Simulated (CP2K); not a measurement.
# B2NH2OF (SMILES OB1NB1F): BLYP-D3(BJ)/DZVP-MOLOPT-SR-GTH (core potential), part 2 of 2

CP2K 2026.2. The steps go on from the part before.

### 3 The doublet cation

Contents of qs.inp:

```
&global
   project_name qs
   run_type ENERGY
   print_level MEDIUM
&end global
&force_eval
   method QS
   &dft
      basis_set_file_name BASIS_MOLOPT
      potential_file_name GTH_POTENTIALS
      charge 1
      multiplicity 2
      unrestricted_kohn_sham T
      &qs
         method GPW
         eps_default 1.0E-10
      &end qs
      # real-space grids
      &mgrid
         cutoff 400
         rel_cutoff 50
         ngrids 4
      &end mgrid
      # no periodic images
      &poisson
         periodic NONE
         poisson_solver MULTIPOLE
      &end poisson
      &scf
         scf_guess ATOMIC
         eps_scf 1.0E-06
         max_scf 40
         &ot ON
            minimizer DIIS
            preconditioner FULL_ALL
         &end ot
         &outer_scf
            eps_scf 1.0E-06
            max_scf 10
         &end outer_scf
      &end scf
      # functional
      &xc
         &xc_functional BLYP
         &end xc_functional
         &vdw_potential
            potential_type PAIR_POTENTIAL
            &pair_potential
               type DFTD3(BJ)
               parameter_file_name dftd3.dat
               reference_functional BLYP
               r_cutoff 15
            &end pair_potential
         &end vdw_potential
      &end xc
      # extra output
      &print
         &moments
            periodic F
            reference COM
            max_moment 1
         &end moments
         &mo_cubes
            nlumo 3
            nhomo -1
            write_cube F
         &end mo_cubes
         &hirshfeld OFF
         &end hirshfeld
      &end print
   &end dft
   &subsys
      &cell
         abc [angstrom] 10.1 9.6 10.3
         periodic NONE
      &end cell
      &coord
         O     -1.276700     0.176400     1.308100
         B     -0.379000     0.150200     0.304200
         N      0.632200    -0.768200    -0.094800
         B      0.587000     0.339700    -0.954100
         F      1.250000     0.724100    -2.025300
         H     -1.829400     0.960200     1.293400
         H      1.077200    -1.650400     0.122900
      &end coord
      &topology
         &center_coordinates
         &end center_coordinates
      &end topology
      &kind O
         basis_set DZVP-MOLOPT-SR-GTH-q6
         potential GTH-BLYP-q6
      &end kind
      &kind B
         basis_set DZVP-MOLOPT-SR-GTH-q3
         potential GTH-BLYP-q3
      &end kind
      &kind N
         basis_set DZVP-MOLOPT-SR-GTH-q5
         potential GTH-BLYP-q5
      &end kind
      &kind F
         basis_set DZVP-MOLOPT-SR-GTH-q7
         potential GTH-BLYP-q7
      &end kind
      &kind H
         basis_set DZVP-MOLOPT-SR-GTH-q1
         potential GTH-BLYP-q1
      &end kind
   &end subsys
&end force_eval
```

Started as:

```bash
$ OMP_NUM_THREADS=1 cp2k.psmp -i qs.inp > qs.out 2>&1
```

The log of the run:

```text
CP2K| version string:                                       CP2K version 2026.2
 CP2K| Input file name                                                    qs.inp

 GLOBAL| Basis set file name                                        BASIS_MOLOPT
 GLOBAL| Potential file name                                      GTH_POTENTIALS
 GLOBAL| Coordinate file name                                      __STD_INPUT__
 GLOBAL| Method name                                                        CP2K
 GLOBAL| Project name                                                         qs
 GLOBAL| Run type                                                         ENERGY
 GLOBAL| FFT library                                                       FFTW3
 GLOBAL| Diagonalization library                                       ScaLAPACK
 GLOBAL| Global print level                                               MEDIUM
 GLOBAL| Total number of message passing processes                             1
 GLOBAL| Number of threads for this process                                    1
 GLOBAL| CPU model name                                                  UNKNOWN

 CELL| Volume [angstrom^3]:                                           998.688000
 CELL| Vector a [angstrom]:      10.100     0.000     0.000   |a| =    10.100000
 CELL| Vector b [angstrom]:       0.000     9.600     0.000   |b| =     9.600000
 CELL| Vector c [angstrom]:       0.000     0.000    10.300   |c| =    10.300000
 CELL| Angle (b,c), alpha [degree]:                                    90.000000
 CELL| Angle (a,c), beta  [degree]:                                    90.000000
 CELL| Angle (a,b), gamma [degree]:                                    90.000000
 CELL| Numerically orthorhombic:                                             YES
 CELL| Periodicity                                                          NONE

 GENERATE|  Preliminary Number of Bonds generated:                             0
 GENERATE|  Achieved consistency in connectivity generation.

 PW_GRID| Information for grid number                                          1
 PW_GRID| Cutoff [a.u.]                                                     30.0
 PW_GRID| spherical cutoff:                                                   NO
 PW_GRID|   Bounds   1              0      49                Points:          50
 PW_GRID|   Bounds   2              0      49                Points:          50
 PW_GRID|   Bounds   3              0      49                Points:          50
 PW_GRID| Volume element (a.u.^3)  0.5392E-01     Volume (a.u.^3)      6739.4808
 PW_GRID| Grid span                                                    HALFSPACE

 DFT| Spin unrestricted (spin-polarized) Kohn-Sham calculation               UKS
 DFT| Multiplicity                                                             2
 DFT| Number of spin states                                                    2
 DFT| Charge                                                                   1
 DFT| Self-interaction correction (SIC)                                       NO
 DFT| Cutoffs: density                                              1.000000E-10
 DFT|          gradient                                             1.000000E-10
 DFT|          tau                                                  1.000000E-10
 DFT|          cutoff_smoothing_range                               0.000000E+00
 DFT| XC density smoothing                                                  NONE
 DFT| XC derivatives                                                          PW

 FUNCTIONAL| BECKE88:
 FUNCTIONAL| LYP:

 vdW POTENTIAL|                                                   Pair Potential
 vdW POTENTIAL|          DFT-D3 (Version 3.1)
 vdW POTENTIAL|          Potential Form: S. Grimme et al, JCP 132: 154104 (2010)
 vdW POTENTIAL|          BJ Damping: S. Grimme et al, JCC 32: 1456 (2011)
 vdW POTENTIAL|          Cutoff Radius [Bohr]:                             28.35
 vdW POTENTIAL|          s6 Scaling Factor:                               1.0000
 vdW POTENTIAL|          a1 Damping Factor:                               0.4298
 vdW POTENTIAL|          s8 Scaling Factor:                               2.6996
 vdW POTENTIAL|          a2 Damping Factor:                               4.2359
 vdW POTENTIAL|          Cutoff for CN calculation:                   0.1000E-05

 QS| Method:                                                                 GPW
 QS| Density plane wave grid type                        NON-SPHERICAL FULLSPACE
 QS| Number of grid levels:                                                    4
 QS| Density cutoff [a.u.]:                                                200.0
 QS| Multi grid cutoff [a.u.]: 1) grid level                               200.0
 QS|                           2) grid level                                66.7
 QS|                           3) grid level                                22.2
 QS|                           4) grid level                                 7.4
 QS| Grid level progression factor:                                          3.0
 QS| Relative density cutoff [a.u.]:                                        25.0
 QS| Interaction thresholds: eps_pgf_orb:                                1.0E-05
 QS|                         eps_filter_matrix:                          0.0E+00
 QS|                         eps_core_charge:                            1.0E-12
 QS|                         eps_rho_gspace:                             1.0E-10
 QS|                         eps_rho_rspace:                             1.0E-10
 QS|                         eps_gvg_rspace:                             1.0E-05
[... 207 lines left out ...]
  Step     Update method      Time    Convergence         Total energy    Change
[... 1 line left out ...]
  Decoupling Energy:                                               0.0912083940
[... 1 line left out ...]
  Decoupling Energy:                                               0.0905925056
[... 1 line left out ...]
  Decoupling Energy:                                               0.0863812265
[... 1 line left out ...]
  Decoupling Energy:                                               0.0864060614
[... 1 line left out ...]
  Decoupling Energy:                                               0.0865659551
[... 1 line left out ...]
  Decoupling Energy:                                               0.0862022894
[... 1 line left out ...]
  Decoupling Energy:                                               0.0864635938
[... 1 line left out ...]
  Decoupling Energy:                                               0.0863702421
[... 1 line left out ...]
  Decoupling Energy:                                               0.0863517947
[... 1 line left out ...]
  Decoupling Energy:                                               0.0863726933
[... 1 line left out ...]
  Decoupling Energy:                                               0.0863486601
[... 1 line left out ...]
  Decoupling Energy:                                               0.0863548630
[... 1 line left out ...]
  Decoupling Energy:                                               0.0863402758
[... 1 line left out ...]
  Decoupling Energy:                                               0.0863368864
[... 1 line left out ...]
  Decoupling Energy:                                               0.0863344767
[... 1 line left out ...]
  Decoupling Energy:                                               0.0863346893
[... 1 line left out ...]
  Decoupling Energy:                                               0.0863356702
[... 1 line left out ...]
  Decoupling Energy:                                               0.0863360792
[... 1 line left out ...]
  Decoupling Energy:                                               0.0863370013
[... 1 line left out ...]
  Decoupling Energy:                                               0.0863372893
[... 1 line left out ...]
  Decoupling Energy:                                               0.0863377080
[... 1 line left out ...]
  Decoupling Energy:                                               0.0863385950
[... 1 line left out ...]
  Decoupling Energy:                                               0.0863387070
[... 1 line left out ...]
  Decoupling Energy:                                               0.0863391334
[... 1 line left out ...]
  Decoupling Energy:                                               0.0863393652
[... 1 line left out ...]
  Decoupling Energy:                                               0.0863393836
[... 1 line left out ...]
  Decoupling Energy:                                               0.0863395561
[... 1 line left out ...]
  Decoupling Energy:                                               0.0863394919
[... 1 line left out ...]
  Decoupling Energy:                                               0.0863394969
[... 1 line left out ...]
  Decoupling Energy:                                               0.0863395375
[... 1 line left out ...]
  Decoupling Energy:                                               0.0863394927
[... 1 line left out ...]
  Decoupling Energy:                                               0.0863395080
[... 1 line left out ...]
  Decoupling Energy:                                               0.0863394960
[... 1 line left out ...]
  Decoupling Energy:                                               0.0863394588
[... 1 line left out ...]
  Decoupling Energy:                                               0.0863394587
[... 1 line left out ...]
  Decoupling Energy:                                               0.0863394258
[... 1 line left out ...]
  Decoupling Energy:                                               0.0863394191
    37 OT DIIS     0.15E+00    1.5     0.00000134       -56.7319323357 -2.20E-09
  Decoupling Energy:                                               0.0863394198
    38 OT DIIS     0.15E+00    1.5     0.00000104       -56.7319323369 -1.19E-09
  Decoupling Energy:                                               0.0863394079
    39 OT DIIS     0.15E+00    1.5     0.00000080       -56.7319323375 -6.15E-10

  *** SCF run converged in    39 steps ***

  Electronic density on regular grids:        -25.0000000896       -0.0000000896
  Core density on regular grids:               25.9999999981       -0.0000000019
  Total charge density on r-space grids:        0.9999999085
  Total charge density g-space grids:           0.9999999085

  Overlap energy of the core charge distribution:               0.00000612963144
  Self energy of the core charge distribution:               -146.08579985380393
  Core Hamiltonian energy:                                     42.26437297779931
  Hartree energy:                                              60.28953469782515
  Exchange-correlation energy:                                -13.19227841681276
  Dispersion energy:                                           -0.00776787210640

  Total energy:                                               -56.73193233746720

  outer SCF iter =    1 RMS gradient =   0.80E-06 energy =        -56.7319323375
  outer SCF loop converged in   1 iterations or   39 steps

  Integrated spin density:                                          1.0000000034
  Integrated absolute spin density:                                 1.0480338808
  Ideal and single determinant S**2 :                    0.750000       0.752118

 !-----------------------------------------------------------------------------!
                     Mulliken Population Analysis

 #  Atom  Element  Kind  Atomic population (alpha,beta) Net charge  Spin moment
       1     O        1         3.101863     2.976518    -0.078381     0.125345
       2     B        2         1.511742     1.209221     0.279037     0.302521
       3     N        3         2.426494     2.362752     0.210754     0.063742
       4     B        2         1.538610     1.170808     0.290582     0.367801
       5     F        4         3.575915     3.489321    -0.065236     0.086594
       6     H        5         0.404769     0.405420     0.189811    -0.000651
       7     H        5         0.440608     0.385960     0.173433     0.054648
 # Total charge and spin       13.000000    12.000000     1.000000     1.000000

 !-----------------------------------------------------------------------------!

 ELECTRIC/MAGNETIC MOMENTS
  Reference Point [Bohr]             10.44610848      9.99388954      9.77305006
  Charges
    Electronic=    -25.00000000    Core=    26.00000000    Total=     1.00000000
  Dipoles are based on the traditional operator.
  Dipole moment [Debye]
    X= -0.1237746E+01 Y= -0.1420005E+00 Z=  0.1517462E+01  Total=      1.9633819

  Eigenvalues of the occupied subspace spin            1
 ---------------------------------------------
      -1.36244867     -1.20258397     -1.09679005     -0.82567371
      -0.76039357     -0.72413835     -0.66440364     -0.64761524
      -0.63019907     -0.59209135     -0.58750645     -0.53531206
      -0.53408783
 Fermi Energy [eV] :  -14.533269

  Eigenvalues of the occupied subspace spin            2
 ---------------------------------------------
      -1.35670161     -1.19617406     -1.08598152     -0.80703315
      -0.75687385     -0.72009042     -0.64669560     -0.64419342
      -0.61074144     -0.58867858     -0.57955942     -0.53125837
 Fermi Energy [eV] :  -14.456276

  Using OT eigensolver for additional unoccupied orbitals spin            1
  Lowest Eigenvalues of the unoccupied subspace spin            1
 -----------------------------------------------------
 OT| Eigensolver reached convergence in 237 iterations
      -0.29760201     -0.20754276     -0.20321944

  Using OT eigensolver for additional unoccupied orbitals spin            2
  Lowest Eigenvalues of the unoccupied subspace spin            2
 -----------------------------------------------------
 OT| Eigensolver reached convergence in 239 iterations
      -0.47800391     -0.28390024     -0.19766963

 HOMO - LUMO gap [eV] :    6.435107
 HOMO - LUMO gap [eV] :    1.449128

 ENERGY| Total FORCE_EVAL ( QS ) energy [hartree]            -56.731932337467200

 MEMORY| Estimated peak process memory [MiB]                                1050

 -------------------------------------------------------------------------------
 ----                             MULTIGRID INFO                            ----
 -------------------------------------------------------------------------------
 count for grid        1:          30065          cutoff [a.u.]          200.00
 count for grid        2:          11247          cutoff [a.u.]           66.67
 count for grid        3:           6622          cutoff [a.u.]           22.22
 count for grid        4:           1442          cutoff [a.u.]            7.41
 total gridlevel count  :          49376

 -------------------------------------------------------------------------------
 -                                                                             -
 -                                T I M I N G                                  -
 -                                                                             -
 -------------------------------------------------------------------------------
 SUBROUTINE                       CALLS  ASD         SELF TIME        TOTAL TIME
                                MAXIMUM       AVERAGE  MAXIMUM  AVERAGE  MAXIMUM
 CP2K                                 1  1.0    0.124    0.124   59.119   59.119
 qs_energies                          1  2.0    0.000    0.000   58.627   58.627
 scf_env_do_scf                       1  3.0    0.000    0.000   56.815   56.815
 scf_env_do_scf_inner_loop           39  4.0    0.002    0.002   55.491   55.491
 qs_ks_update_qs_env                 40  5.0    0.000    0.000   47.018   47.018
 rebuild_ks_matrix                   39  6.0    0.000    0.000   47.015   47.015
 qs_ks_build_kohn_sham_matrix        39  7.0    0.004    0.004   47.015   47.015
 qs_vxc_create                       39  8.0    0.001    0.001   36.967   36.967
 xc_vxc_pw_create                    39  9.0    0.658    0.658   36.966   36.966
 fft_wrap_pw1pw2                   1298 10.4    0.019    0.019   35.772   35.772
 fft_wrap_pw1pw2_200                824 11.9    0.293    0.293   34.405   34.405
 fft3d_s                           1299 12.4   21.851   21.851   21.861   21.861
 xc_pw_derive                       468 11.0    0.004    0.004   21.786   21.786
 xc_rho_set_and_dset_create          39 10.0    2.291    2.291   19.875   19.875
 xc_pw_divergence                    78 10.0    0.002    0.002   16.000   16.000
 -------------------------------------------------------------------------------

 -------------------------------------------------------------------------------
```

It took 59 s on 1 thread of Arm Neoverse V2, shared host; peak memory 1 GiB.

### 4 Results

This closing draws on all 2 parts.

Level: BLYP-D3(BJ)/DZVP-MOLOPT-SR-GTH (core potential).

| quantity | value |
| --- | --- |
| singlet B2NH2OF: total energy | -57.07982 Eh |
| singlet B2NH2OF: dipole moment | 1.11 D |
| singlet B2NH2OF: HOMO energy | -5.81 eV |
| singlet B2NH2OF: LUMO energy | -0.55 eV |
| singlet B2NH2OF: HOMO–LUMO gap | 5.25 eV |
| singlet B2NH2OF: dispersion energy | -20.39 kJ/mol |
| doublet cation: total energy | -56.73193 Eh |
| doublet cation: HOMO energy (highest over α and β) | -14.46 eV |
| doublet cation: LUMO energy (lowest over α and β) | -13.01 eV |
| doublet cation: dispersion energy | -20.39 kJ/mol |
| doublet cation: ⟨S²⟩ | 0.752 |
| vertical ionisation energy (to the doublet cation) | 9.466 eV |

What this shows: Removing an electron at fixed nuclei costs 9.47 eV (218 kcal/mol). −ε(HOMO) before ionisation, 5.81 eV, is 3.66 eV below this ionisation energy.
